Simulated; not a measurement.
# NaCd3Te3: a trial structure relaxed, part 2 of 3

The task: take a trial cell of NaCd3Te3 to zero force and stress.

DFT PBE, scalar-relativistic, plane waves, PAW. The steps go on from the part before.

## (3) Rough relaxation on the coarse mesh

Contents of input.yaml:

```yaml
crystal:
  lattice:
    - [5.5826, 0.0, 0.0]
    - [0.0, 5.5826, 0.0]
    - [0.0, 0.0, 5.5826]
  atoms:
    - { symbol: Na, position: [0.0, 0.0, 0.0] }
    - { symbol: Cd, position: [0.0, 0.5, 0.0] }
    - { symbol: Cd, position: [0.0, 0.0, 0.5] }
    - { symbol: Cd, position: [0.5, 0.0, 0.0] }
    - { symbol: Te, position: [0.5, 0.0, 0.5] }
    - { symbol: Te, position: [0.5, 0.5, 0.0] }
    - { symbol: Te, position: [0.0, 0.5, 0.5] }
basis:
  ecutwfc: 420
kpoints:
  mp_grid: { grid: [4, 4, 4] }
hamiltonian:
  xc: pbe
scf:
  occupations: { method: gaussian, width: 0.1 }
  lower_state_search: "off"
output:
  forces: true
  stress: true
  eigenvalues: true
relax:
  adjacent_minimum: "off"
  f_tol: 0.04
  max_steps: 70
  cell: { stress_tol: 0.4 }
```

Started as:

```console
$ dft run input.yaml --threads 1 --pin off --max-ram 2048MiB --backend cpu --events-out ev --progress --plain --runs-dir out
```

Log:

```text
Warning: RAYON_NUM_THREADS=1 ignored (pool sized by the plan → 1); use --threads N
Engine: dft, x86_64-unknown-linux-gnu
Pseudopotentials: kind: paw
Pseudopotential: Na, paw, valence charge 9, recommended cutoff 420 eV (normal), Na.paw
Pseudopotential: Cd, paw, valence charge 20, recommended cutoff 420 eV (normal), Cd.paw
Pseudopotential: Te, paw, valence charge 16, recommended cutoff 420 eV (normal), Te.paw
Functional definition: PBE
  parameter kappa = 0.804
  parameter beta = 0.06672455060314922
  exchange = pbe_x(kappa = kappa, mu = beta*pi^2/3)
  correlation = pbe_c(beta = beta)
Crystal: 7 atoms, lattice volume = 173.984 Å³
Basis set: ecut = 420 eV, 3407 PW (Γ), exchange–correlation on 80×80×80 points (8 copies of the dense FFT grid, shifted against one another)
Bands: 71, of which v1, the nominal top of the filled ones, is band 59 counted from 1 (58 counted from 0)
Symmetry: 48 space group operations
Space group: Pm-3m (ITA 221), of the structure as read, at distance tolerance 5.6e-5 Å
k-points: 10 of 64
Non-local potential: Na, projectors of the file, l = 0: 3, l = 1: 2, l = 2: 1
Non-local potential: Cd, projectors of the file, l = 0: 3, l = 1: 2, l = 2: 2, l = 3: 1
Non-local potential: Te, projectors of the file, l = 0: 2, l = 1: 2, l = 2: 2, l = 3: 2
PAW form: soft (Blöchl's): semilocal exchange-correlation on the pseudo side does not see the compensation charge
PAW one-centre angular grid: Na, 110 points (default); XC on 64 Gauss nodes
PAW one-centre angular grid: Cd, 590 points (default); XC on 64 Gauss nodes
PAW one-centre angular grid: Te, 590 points (default); XC on 64 Gauss nodes
Initial density: superposition of atomic densities (neutral atoms: chi_scale 0, normalization atom), corrected by the library's trained network
Initial wavefunctions: pseudopotential atomic-orbital guess
Functional: x = pbe(κ = 0.804, μ = 0.2195149727645171), c = pbe(β = 0.06672455060314922)
SCF iter   1: F=—  HF=-47187.754348 eV  |F-HF|=—  |Δ(HF+E_count)|=         —  Δρ=2.09e-3  dr2=1.18e-2  ethr=1.77e-3  ⟨swp⟩=6.8  Hψ=2717  notcnv=0  defer=9
preconditioner: auto → LDOS  [metal: Δε(μ)=0.048 eV  Ē_g=11.632 eV  σ=0.100 eV  W_gap=0.26  n_scr=56 (ndim 8)  ℏωp=20.9 eV  f_vac=0.020  D(μ)=2.71/eV (n_scr^D=18)  β→1.0]
SCF iter   2: F=—  HF=-47187.751390 eV  |F-HF|=—  |Δ(HF+E_count)|=   2.96e-3  Δρ=9.43e-4  dr2=1.10e-3  ethr=1.01e-5  ⟨swp⟩=2.0  Hψ=1132  notcnv=0  defer=14
SCF iter   3: F=—  HF=-47187.751250 eV  |F-HF|=—  |Δ(HF+E_count)|=   1.40e-4  Δρ=4.04e-4  dr2=2.00e-4  ethr=9.38e-7  ⟨swp⟩=2.0  Hψ=1217  notcnv=0  defer=14
SCF iter   4: F=—  HF=-47187.751192 eV  |F-HF|=—  |Δ(HF+E_count)|=   5.81e-5  Δρ=1.17e-4  dr2=2.15e-5  ethr=1.71e-7  ⟨swp⟩=2.0  Hψ=1231  notcnv=0  defer=14
SCF iter   5: F=—  HF=-47187.751142 eV  |F-HF|=—  |Δ(HF+E_count)|=   5.00e-5  Δρ=2.63e-5  dr2=1.43e-6  ethr=1.84e-8  ⟨swp⟩=2.0  Hψ=958  notcnv=0  defer=14
SCF iter   6: F=—  HF=-47187.751142 eV  |F-HF|=—  |Δ(HF+E_count)|=   1.68e-7  Δρ=8.82e-6  dr2=1.26e-7  ethr=1.22e-9  ⟨swp⟩=2.0  Hψ=1126  notcnv=0  defer=14
SCF iter   7: F=-47187.751142 eV  HF=-47187.751142 eV  |F-HF|=3.03e-9  |Δ(HF+E_count)|=   2.25e-8  Δρ=1.26e-6  dr2=4.87e-9  ethr=8.55e-11  ⟨swp⟩=10.3  Hψ=3153  notcnv=0
SCF 1 converged in 7 iterations: F = -47187.751142 eV  dr2 = 4.87e-9
relax step   1: F+E_penalty+E_count = -47187.75114157 eV  Δ(F+E_penalty+E_count) = +0.000e0 eV  max|allowed force component| = 2.385e-29 eV/Å  Δτ_max = 0.0000 Å  P = +12.112 GPa  Ω = 173.984 Å³  (7 SCF iters, dr2 threshold 1.00e-7 eV, accepted)
Crystal: 7 atoms, lattice volume = 200.690 Å³
Basis set: ecut = 420 eV, 3887 PW (Γ), exchange–correlation on 80×80×80 points (8 copies of the dense FFT grid, shifted against one another)
Initial density: handed on by an earlier stage of this run
Initial wavefunctions: those handed on with the density
iter 1 solved again at ethr=1.87e-4 eV; its pass at ethr=3.10e-3 eV (dr2=2.19e-1 eV) is discarded
SCF iter   1: F=—  HF=-47188.992580 eV  |F-HF|=—  |Δ(HF+E_count)|=         —  Δρ=5.31e-3  dr2=2.22e-1  ethr=1.87e-4  ⟨swp⟩=2.1  Hψ=3582  notcnv=0
preconditioner: auto → LDOS  [insulator: Δε(μ)=0.124 eV  Ē_g=11.037 eV  σ=0.100 eV  W_gap=0.53  n_scr=56 (ndim 8)  ℏωp=19.4 eV  f_vac=0.037  D(μ)=3.01/eV (n_scr^D=18)  ε∞_Penn≈4.1  β→1.0]
SCF iter   2: F=—  HF=-47188.947019 eV  |F-HF|=—  |Δ(HF+E_count)|=   4.56e-2  Δρ=4.12e-3  dr2=4.17e-2  ethr=1.87e-4  ⟨swp⟩=2.2  Hψ=1143  notcnv=0
SCF iter   3: F=—  HF=-47188.938630 eV  |F-HF|=—  |Δ(HF+E_count)|=   8.39e-3  Δρ=1.47e-3  dr2=5.33e-3  ethr=3.56e-5  ⟨swp⟩=2.0  Hψ=1292  notcnv=0
SCF iter   4: F=—  HF=-47188.937146 eV  |F-HF|=—  |Δ(HF+E_count)|=   1.48e-3  Δρ=2.87e-4  dr2=4.12e-4  ethr=4.55e-6  ⟨swp⟩=2.0  Hψ=971  notcnv=0  defer=2
SCF iter   5: F=—  HF=-47188.937035 eV  |F-HF|=—  |Δ(HF+E_count)|=   1.11e-4  Δρ=1.38e-4  dr2=3.97e-5  ethr=3.52e-7  ⟨swp⟩=2.0  Hψ=1124  notcnv=0  defer=2
SCF iter   6: F=—  HF=-47188.937033 eV  |F-HF|=—  |Δ(HF+E_count)|=   2.10e-6  Δρ=2.62e-5  dr2=1.35e-6  ethr=3.39e-8  ⟨swp⟩=2.0  Hψ=1135  notcnv=0  defer=2
SCF iter   7: F=-47188.937035 eV  HF=-47188.937035 eV  |F-HF|=7.45e-8  |Δ(HF+E_count)|=   1.85e-6  Δρ=8.06e-6  dr2=2.54e-7  ethr=5.98e-10  ⟨swp⟩=9.2  Hψ=3033  notcnv=0
SCF 2 converged in 7 iterations: F = -47188.937035 eV  dr2 = 2.54e-7
relax step   2: F+E_penalty+E_count = -47188.93703486 eV  Δ(F+E_penalty+E_count) = -1.186e0 eV  max|allowed force component| = 1.141e-29 eV/Å  Δτ_max = 0.0000 Å  P = +3.348 GPa  Ω = 200.690 Å³  energy of the carried Pulay correction = -6.715e-3 eV  (7 SCF iters, dr2 threshold 7.00e-7 eV, accepted)
Crystal: 7 atoms, lattice volume = 213.163 Å³
Basis set: ecut = 420 eV, 4139 PW (Γ), exchange–correlation on 80×80×80 points (8 copies of the dense FFT grid, shifted against one another)
iter 1 solved again at ethr=3.72e-5 eV; its pass at ethr=3.10e-3 eV (dr2=4.36e-2 eV) is discarded
SCF iter   1: F=—  HF=-47189.108874 eV  |F-HF|=—  |Δ(HF+E_count)|=         —  Δρ=2.12e-3  dr2=4.49e-2  ethr=3.72e-5  ⟨swp⟩=2.0  Hψ=3186  notcnv=0
preconditioner: auto → LDOS  [insulator: Δε(μ)=0.115 eV  Ē_g=10.753 eV  σ=0.100 eV  W_gap=0.58  n_scr=56 (ndim 8)  ℏωp=18.9 eV  f_vac=0.042  D(μ)=2.65/eV (n_scr^D=18)  ε∞_Penn≈4.1  β→1.0]
SCF iter   2: F=—  HF=-47189.099088 eV  |F-HF|=—  |Δ(HF+E_count)|=   9.79e-3  Δρ=1.27e-3  dr2=6.15e-3  ethr=3.72e-5  ⟨swp⟩=2.0  Hψ=1058  notcnv=0
SCF iter   3: F=—  HF=-47189.098048 eV  |F-HF|=—  |Δ(HF+E_count)|=   1.04e-3  Δρ=4.80e-4  dr2=7.96e-4  ethr=5.26e-6  ⟨swp⟩=2.0  Hψ=1177  notcnv=0
SCF iter   4: F=—  HF=-47189.097835 eV  |F-HF|=—  |Δ(HF+E_count)|=   2.12e-4  Δρ=1.75e-4  dr2=1.00e-4  ethr=6.80e-7  ⟨swp⟩=2.0  Hψ=983  notcnv=0
SCF iter   5: F=—  HF=-47189.097814 eV  |F-HF|=—  |Δ(HF+E_count)|=   2.12e-5  Δρ=5.97e-5  dr2=1.10e-5  ethr=8.57e-8  ⟨swp⟩=2.0  Hψ=1002  notcnv=0
SCF iter   6: F=-47189.097815 eV  HF=-47189.097815 eV  |F-HF|=3.50e-7  |Δ(HF+E_count)|=   7.89e-7  Δρ=1.16e-5  dr2=2.83e-7  ethr=5.98e-10  ⟨swp⟩=5.3  Hψ=3542  notcnv=0
SCF 3 converged in 6 iterations: F = -47189.097815 eV  dr2 = 2.83e-7
relax step   3: F+E_penalty+E_count = -47189.09781538 eV  Δ(F+E_penalty+E_count) = -1.608e-1 eV  max|allowed force component| = 6.893e-30 eV/Å  Δτ_max = 0.0000 Å  P = +0.964 GPa  Ω = 213.163 Å³  energy of the carried Pulay correction = -9.442e-3 eV  (6 SCF iters, dr2 threshold 7.00e-7 eV, accepted)
Crystal: 7 atoms, lattice volume = 218.660 Å³
Basis set: ecut = 420 eV, 4337 PW (Γ), exchange–correlation on 80×80×80 points (8 copies of the dense FFT grid, shifted against one another)
iter 1 solved again at ethr=5.30e-6 eV; its pass at ethr=3.10e-3 eV (dr2=6.20e-3 eV) is discarded
SCF iter   1: F=—  HF=-47189.116057 eV  |F-HF|=—  |Δ(HF+E_count)|=         —  Δρ=7.78e-4  dr2=6.34e-3  ethr=5.30e-6  ⟨swp⟩=1.8  Hψ=2936  notcnv=0
preconditioner: auto → LDOS  [insulator: Δε(μ)=0.154 eV  Ē_g=10.645 eV  σ=0.100 eV  W_gap=0.72  n_scr=56 (ndim 8)  ℏωp=18.6 eV  f_vac=0.048  D(μ)=3.07/eV (n_scr^D=18)  ε∞_Penn≈4.1  β→1.0]
SCF iter   2: F=—  HF=-47189.114656 eV  |F-HF|=—  |Δ(HF+E_count)|=   1.40e-3  Δρ=3.61e-4  dr2=3.92e-4  ethr=5.30e-6  ⟨swp⟩=2.0  Hψ=1017  notcnv=0
SCF iter   3: F=—  HF=-47189.114651 eV  |F-HF|=—  |Δ(HF+E_count)|=   5.56e-6  Δρ=1.55e-4  dr2=7.52e-5  ethr=3.35e-7  ⟨swp⟩=2.0  Hψ=1177  notcnv=0
SCF iter   4: F=—  HF=-47189.114633 eV  |F-HF|=—  |Δ(HF+E_count)|=   1.73e-5  Δρ=7.75e-5  dr2=1.55e-5  ethr=6.43e-8  ⟨swp⟩=2.0  Hψ=1156  notcnv=0
SCF iter   5: F=—  HF=-47189.114632 eV  |F-HF|=—  |Δ(HF+E_count)|=   1.64e-6  Δρ=2.23e-5  dr2=1.02e-6  ethr=1.33e-8  ⟨swp⟩=2.0  Hψ=1246  notcnv=0
SCF iter   6: F=-47189.114632 eV  HF=-47189.114632 eV  |F-HF|=4.48e-8  |Δ(HF+E_count)|=   1.51e-8  Δρ=4.27e-6  dr2=3.15e-8  ethr=5.98e-10  ⟨swp⟩=6.4  Hψ=2829  notcnv=0
SCF 4 converged in 6 iterations: F = -47189.114632 eV  dr2 = 3.15e-8
relax step   4: F+E_penalty+E_count = -47189.11463170 eV  Δ(F+E_penalty+E_count) = -1.682e-2 eV  max|allowed force component| = 2.182e-29 eV/Å  Δτ_max = 0.0000 Å  P = +0.097 GPa  Ω = 218.660 Å³  energy of the carried Pulay correction = -1.057e-2 eV  (6 SCF iters, dr2 threshold 7.00e-7 eV, accepted)
Basis set: ecut = 420 eV, 4337 PW (Γ), exchange–correlation on 90×90×90 points (8 copies of the dense FFT grid, shifted against one another)
Initial wavefunctions: pseudopotential atomic-orbital guess (no wavefunctions were taken with the density)
iter 1 solved again at ethr=2.52e-7 eV; its pass at ethr=3.10e-3 eV (dr2=2.95e-4 eV) is discarded
SCF iter   1: F=—  HF=-47189.119700 eV  |F-HF|=—  |Δ(HF+E_count)|=         —  Δρ=4.72e-4  dr2=2.34e-5  ethr=2.52e-7  ⟨swp⟩=3.6  Hψ=4427  notcnv=0
preconditioner: auto → LDOS  [insulator: Δε(μ)=0.119 eV  Ē_g=10.639 eV  σ=0.100 eV  W_gap=0.60  n_scr=56 (ndim 8)  ℏωp=18.6 eV  f_vac=0.044  D(μ)=3.82/eV (n_scr^D=18)  ε∞_Penn≈4.1  β→1.0]
SCF iter   2: F=—  HF=-47189.125782 eV  |F-HF|=—  |Δ(HF+E_count)|=   6.08e-3  Δρ=5.36e-5  dr2=3.09e-6  ethr=2.00e-8  ⟨swp⟩=2.3  Hψ=1183  notcnv=0
SCF iter   3: F=—  HF=-47189.125736 eV  |F-HF|=—  |Δ(HF+E_count)|=   4.59e-5  Δρ=2.21e-5  dr2=6.07e-7  ethr=2.64e-9  ⟨swp⟩=2.0  Hψ=1163  notcnv=0
SCF iter   4: F=—  HF=-47189.125737 eV  |F-HF|=—  |Δ(HF+E_count)|=   1.11e-6  Δρ=4.49e-6  dr2=3.77e-8  ethr=5.19e-10  ⟨swp⟩=2.0  Hψ=1159  notcnv=0
SCF iter   5: F=—  HF=-47189.125737 eV  |F-HF|=—  |Δ(HF+E_count)|=   5.49e-8  Δρ=3.40e-6  dr2=1.72e-8  ethr=3.83e-12  ⟨swp⟩=7.6  Hψ=2983  notcnv=0
SCF iter   6: F=-47189.125737 eV  HF=-47189.125737 eV  |F-HF|=1.09e-10  |Δ(HF+E_count)|=   5.06e-9  Δρ=3.19e-7  dr2=2.42e-10  ethr=3.83e-12  ⟨swp⟩=3.0  Hψ=2444  notcnv=0
SCF 5 converged in 6 iterations: F = -47189.125737 eV  dr2 = 2.42e-10
relax step   5: F+E_penalty+E_count = -47189.12573731 eV  Δ(F+E_penalty+E_count) = -1.111e-2 eV  max|allowed force component| = 5.072e-29 eV/Å  Δτ_max = 0.0000 Å  P = +0.174 GPa  Ω = 218.660 Å³  stress off target by 1.74e-1 GPa  SCF on the basis re-selected at this cell (its energy is not comparable with the rows above)  (6 SCF iters)
basis re-selected at this cell: Δ(F+E_penalty+E_count) = -1.111e-2 eV, ΔP = +0.078 GPa vs the last step (what re-selecting the basis moved, of the pressure what is left beyond the Pulay correction that the steps carried, after the strain that the cell walked since its last selection, with what the two solves' SCF thresholds leave and, on support functions, any second-order correction that the steps lacked; it is no measure of the basis error at this ecutwfc). The dense FFT grid was sized anew with the basis: this SCF ran on 45×45×45 points, the steps before it on 40×40×40, so part of this shift can come from that change (see relax.cell in the input reference). This SCF's stress stands 1.74e-1 GPa from its target on what of the cell is left free (relax.cell.stress_tol is 4.00e-1 GPa) and its largest allowed force component is 5.07e-29 eV/Å (relax.f_tol is 4.00e-2 eV/Å): within both
SCF converged after 6 iterations
Free energy (F): -47189.125737 eV
Harris-Foulkes:  -47189.125737 eV  (|F-HF|=1.09e-10)
Internal energy: -47189.106614 eV  (E = F + TS)
E sigma→0 (E₀):  -47189.116176 eV
Entropy (-TS):   -0.019123 eV (-2.732 meV/atom)
Fermi energy:    7.884440 eV
--- Per-component energies (eV) ---
  E_band       = -2558.642311
  E_kinetic    = 2174.081479
  E_local      = -16835.502802  (includes V_loc(G=0)·N_el)
  E_nonlocal   = -717.497499
  E_hartree    = 8321.760849
  E_xc         = -939.457903
  E_vxc        = -1023.782435  (∫ρ·V_xc dr)
  E_paw        = -26498.987500  (= ΣΔE_a)
  E_vpaw       = -2799.462055  (= ΣTr[D̂ρ^β])
  E_aug_tail   = -0.000528  (compensation charges beyond the density's cutoff)
  E_ewald      = -12693.502710
  E_smearing   = -0.019123  (= −TS)
  E_closure    = -0.000000  (closes the sum)
  Σ components = -47189.125737   (vs F -47189.125737, Δ=0.00e0)
--- Forces (eV/Å), atoms counted from 1 ---
  atom   1  Na    -0.00000000     0.00000000     0.00000000
  atom   2  Cd     0.00000000    -0.00000000     0.00000000
  atom   3  Cd     0.00000000    -0.00000000    -0.00000000
  atom   4  Cd     0.00000000     0.00000000    -0.00000000
  atom   5  Te     0.00000000    -0.00000000    -0.00000000
  atom   6  Te    -0.00000000     0.00000000    -0.00000000
  atom   7  Te     0.00000000    -0.00000000     0.00000000
  max |Σ_I F_I| component: 5.73e-29 eV/Å
--- Stress (GPa, compression-positive) ---
        0.174391      -0.000000       0.000000
       -0.000000       0.174391      -0.000000
        0.000000      -0.000000       0.174391
  P = ⅓ Tr σ = 0.1744 GPa (1.744 kbar)
--- Band table (eV; the first three rows and the last of 10) ---
  k-point 0: bands = ["-94.9349", "-94.9349", "-94.9349", "-56.0881", "-56.0881", "-56.0881", "-55.9443", "-55.9443", "-55.9443", "-55.9443", "-55.9443", "-55.9443", "-45.2292", "-28.5562", "-28.5562", "-28.5549", "-28.5485", "-28.5485", "-28.5485", "-28.4190", "-28.4190", "-28.4190", "-28.4166", "-28.4166", "-28.4166", "-28.3779", "-28.3770", "-28.3770", "-17.1572", "-17.1572", "-17.1572", "-3.4095", "-2.8218", "-2.8218", "-0.9241", "-0.9241", "-0.9241", "-0.9176", "-0.9176", "-0.9133", "-0.7662", "-0.7581", "-0.7581", "-0.7581", "-0.7104", "-0.7104", "-0.7104", "-0.1077", "-0.1077", "4.3801", "4.3801", "4.3801", "5.3051", "5.6683", "5.6683", "5.6683", "6.4554", "6.4554", "7.6477", "7.6477", "7.6477", "10.7278", "10.7278", "10.7278", "12.4497", "12.4497", "12.4497", "12.7527", "14.4913", "15.5486", "15.5486"]
  k-point 1: bands = ["-94.9349", "-94.9349", "-94.9349", "-56.0881", "-56.0881", "-56.0881", "-55.9443", "-55.9443", "-55.9443", "-55.9443", "-55.9443", "-55.9443", "-45.2292", "-28.5561", "-28.5560", "-28.5550", "-28.5485", "-28.5485", "-28.5485", "-28.4190", "-28.4186", "-28.4186", "-28.4169", "-28.4169", "-28.4166", "-28.3778", "-28.3771", "-28.3770", "-17.1577", "-17.1572", "-17.1572", "-3.2817", "-2.8614", "-2.7225", "-0.9574", "-0.9287", "-0.9226", "-0.9041", "-0.9041", "-0.8851", "-0.8068", "-0.7866", "-0.7866", "-0.7580", "-0.7155", "-0.7155", "-0.7118", "-0.3175", "-0.2185", "3.8868", "4.5813", "4.5813", "4.6676", "5.5304", "5.5304", "6.0009", "6.5467", "7.5337", "7.5337", "8.0807", "8.3019", "10.2453", "10.2453", "10.3291", "12.6640", "13.4289", "13.4289", "13.4360", "13.9650", "14.4169", "15.0155"]
  k-point 2: bands = ["-94.9349", "-94.9349", "-94.9349", "-56.0881", "-56.0881", "-56.0881", "-55.9443", "-55.9443", "-55.9443", "-55.9443", "-55.9443", "-55.9443", "-45.2292", "-28.5560", "-28.5558", "-28.5551", "-28.5485", "-28.5485", "-28.5485", "-28.4190", "-28.4178", "-28.4178", "-28.4178", "-28.4178", "-28.4166", "-28.3775", "-28.3773", "-28.3769", "-17.1582", "-17.1572", "-17.1572", "-3.0252", "-3.0198", "-2.6071", "-1.0208", "-0.9658", "-0.9211", "-0.8573", "-0.8573", "-0.8513", "-0.8435", "-0.8422", "-0.8422", "-0.7580", "-0.7204", "-0.7204", "-0.7132", "-0.5209", "-0.3176", "3.6735", "4.2516", "5.0507", "5.0507", "5.1006", "5.1006", "6.1144", "6.7261", "7.4730", "7.4730", "9.1115", "9.8809", "9.8809", "10.3269", "10.3293", "11.6551", "12.6017", "13.2153", "13.4333", "14.5792", "15.2046", "15.2046"]
  k-point 9: bands = ["-94.9349", "-94.9349", "-94.9349", "-56.0883", "-56.0880", "-56.0880", "-55.9444", "-55.9444", "-55.9444", "-55.9442", "-55.9442", "-55.9442", "-45.2292", "-28.5554", "-28.5554", "-28.5554", "-28.5489", "-28.5483", "-28.5483", "-28.4179", "-28.4179", "-28.4179", "-28.4176", "-28.4176", "-28.4176", "-28.3772", "-28.3772", "-28.3772", "-17.1582", "-17.1582", "-17.1582", "-2.5481", "-2.5481", "-2.5481", "-0.9966", "-0.9966", "-0.9966", "-0.9924", "-0.9924", "-0.9924", "-0.8916", "-0.8916", "-0.8916", "-0.8018", "-0.7832", "-0.7832", "-0.7832", "-0.6996", "-0.6996", "2.8712", "2.8712", "2.8712", "5.3126", "6.1551", "7.8212", "7.8212", "7.8212", "8.1984", "8.1984", "11.0088", "11.0088", "11.0088", "11.2047", "11.2047", "11.2047", "11.8446", "11.8446", "11.8446", "12.1249", "12.1249", "14.8253"]
--- Relaxed structure (4 steps of the walk, 4 accepted, 1 SCFs on fresh bases) ---
  F+E_penalty+E_count = -47189.12573731 eV   max|allowed force component| = 5.072e-29 eV/Å   (the final SCF, on the basis selected at the relaxed cell)
  cell:  # Å, volume = 218.6603 Å³
    - [6.024531934944384, -3.9762428643494805e-33, -2.5679065925163142e-33]
    - [-3.9762428643494805e-33, 6.024531934944384, 1.2839532962581572e-34]
    - [-5.135813185032628e-34, 1.2839532962581572e-34, 6.024531934944384]
  atoms:
    - { symbol: Na, position: [4.958603601750236e-47, -2.0462410814190598e-47, -2.2785297153051937e-47] }
    - { symbol: Cd, position: [2.343480097808837e-47, 0.5, -4.480890036469566e-48] }
    - { symbol: Cd, position: [1.332587029157767e-46, 3.071006651895933e-48, 0.5] }
    - { symbol: Cd, position: [0.5, 4.276423536147513e-49, 3.33561035819506e-48] }
    - { symbol: Te, position: [0.5, 5.087741263895999e-47, 0.5] }
    - { symbol: Te, position: [0.5, 0.5, -1.8816263559049057e-48] }
    - { symbol: Te, position: [-5.764084373784829e-47, 0.5, 0.5] }
```

Run time: 27 s. Hardware: 1 thread of Intel Xeon 6975P-C (Granite Rapids), shared host; peak memory 0.65 GiB.

Step by step:

| step | E - E(step 1) (eV/cell) | largest force component (eV/Å) | pressure (GPa) | volume (Å³) |
| --- | --- | --- | --- | --- |
| 1 | 0.0000 | 0.0000 | 12.11 | 173.98 |
| 2 | -1.1859 | 0.0000 | 3.35 | 200.69 |
| 3 | -1.3467 | 0.0000 | 0.96 | 213.16 |
| 4 | -1.3635 | 0.0000 | 0.10 | 218.66 |
| 5 | -1.3746 | 0.0000 | 0.17 | 218.66 |

Step 1 is the start. Step 5 repeats the geometry before it on a plane-wave basis chosen anew for that cell, so its energy need not be comparable with the rows above.

|  | before | after | change |
| --- | --- | --- | --- |
| a (Å) | 5.583 | 6.025 | +7.9 % |
| b (Å) | 5.583 | 6.025 | +7.9 % |
| c (Å) | 5.583 | 6.025 | +7.9 % |
| volume (Å³/atom) | 24.85 | 31.24 | +25.7 % |
| shortest distance (Å) | 2.791 | 3.012 | +7.9 % |
| space group (0.01 Å) | Pm-3m | Pm-3m | same |

Forces and stress were held to the start's 48 operations: a distortion of lower symmetry was not tested.

(Continued in part 3 of 3.)
